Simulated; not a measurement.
Debugging the interaction energy of a dimer with the counterpoise correction of BH3OS, SMILES OBS (the DFT code, driven from Python).

Script `dimer.py`:
```python
from dataclasses import dataclass

import dft as az


@dataclass
class RunConfig:
    basis_set: str = 'cc-pVDZ'
    method: str = 'mp2'


settings = RunConfig()

FIRST = [
    ('O', (-1.0886, -0.0893, -0.9855)),
    ('B', (0.0504, 0.1699, -0.3626)),
    ('S', (0.359, -0.3809, 1.3367)),
    ('H', (-1.7676, -0.5831, -0.5219)),
    ('H', (0.8683, 0.7709, -0.9409)),
    ('H', (1.5786, 0.1125, 1.4742)),
]
SECOND = [
    ('O', (1.191, 3.2313, -0.3977)),
    ('B', (0.368, 3.0479, 0.6228)),
    ('S', (0.9286, 3.1841, 2.3412)),
    ('H', (2.1094, 3.4423, -0.2194)),
    ('H', (-0.748, 2.7929, 0.3894)),
    ('H', (-0.2242, 2.9225, 2.9349)),
]

def energy(atoms, ghosts=()):
    molecule = az.Crystal.molecule()
    for symbol, xyz in atoms:
        molecule = molecule.atom(symbol, xyz)
    calc = (
        molecule.calculation()
        .basis(gaussian=settings.basis_set)
        .correlation(settings.method)
        .hubbard('O', 'p', u_eff=4.0)
    )
    deck = calc.input()
    if ghosts:
        deck = deck.set(az.key.basis.gaussian.ghost_atoms, [{'symbol': s, 'position_ang': list(xyz)} for s, xyz in ghosts])
    return az.Session.from_dict(deck).plan().execute().report['free_energy_ev']


def main() -> None:
    both = energy(FIRST + SECOND)
    alone = energy(FIRST) + energy(SECOND)
    ghosted = energy(FIRST, SECOND) + energy(SECOND, FIRST)
    print(f'dimer {both:.6f} eV')
    print(f'interaction, uncorrected   {96.485332 * (both - alone):8.3f} kJ/mol')
    print(f'interaction, counterpoise  {96.485332 * (both - ghosted):8.3f} kJ/mol')
    print(f'basis-set superposition    {96.485332 * (alone - ghosted):8.3f} kJ/mol')


if __name__ == '__main__':
    main()
```

```console
$ python dimer.py
Traceback (most recent call last):
  File "dimer.py", line 58, in <module>
    main()
    ~~~~^^
  File "dimer.py", line 48, in main
    both = energy(FIRST + SECOND)
  File "dimer.py", line 44, in energy
    return az.Session.from_dict(deck).plan().execute().report['free_energy_ev']
           ~~~~~~~~~~~~~~~~~~~~^^^^^^
dft.RefusalError: invalid value for `basis.gaussian`: such a run doesn't read hamiltonian.hubbard; remove what it names
```

What is wrong, and how is it mended?

The fault: a Hubbard U isn't read in a Gaussian basis. The change:

```diff
--- before
+++ after
@@ -38,3 +38,2 @@
         .correlation(settings.method)
-        .hubbard('O', 'p', u_eff=4.0)
     )
```

With that change:

Running `python dimer.py` prints:
```text
dimer -27174.134387 eV
interaction, uncorrected      2.092 kJ/mol
interaction, counterpoise    14.362 kJ/mol
basis-set superposition      12.270 kJ/mol
```

Total energies depend on the basis set; only differences at equal settings carry meaning. The dimer is a generated trial pose of unrelaxed monomers, not a minimum, so the figure is no binding energy, and the basis set is small. The whole script took 7.6 s on 1 thread of Arm Neoverse V1 (shared host), peak memory 0.3 GiB.
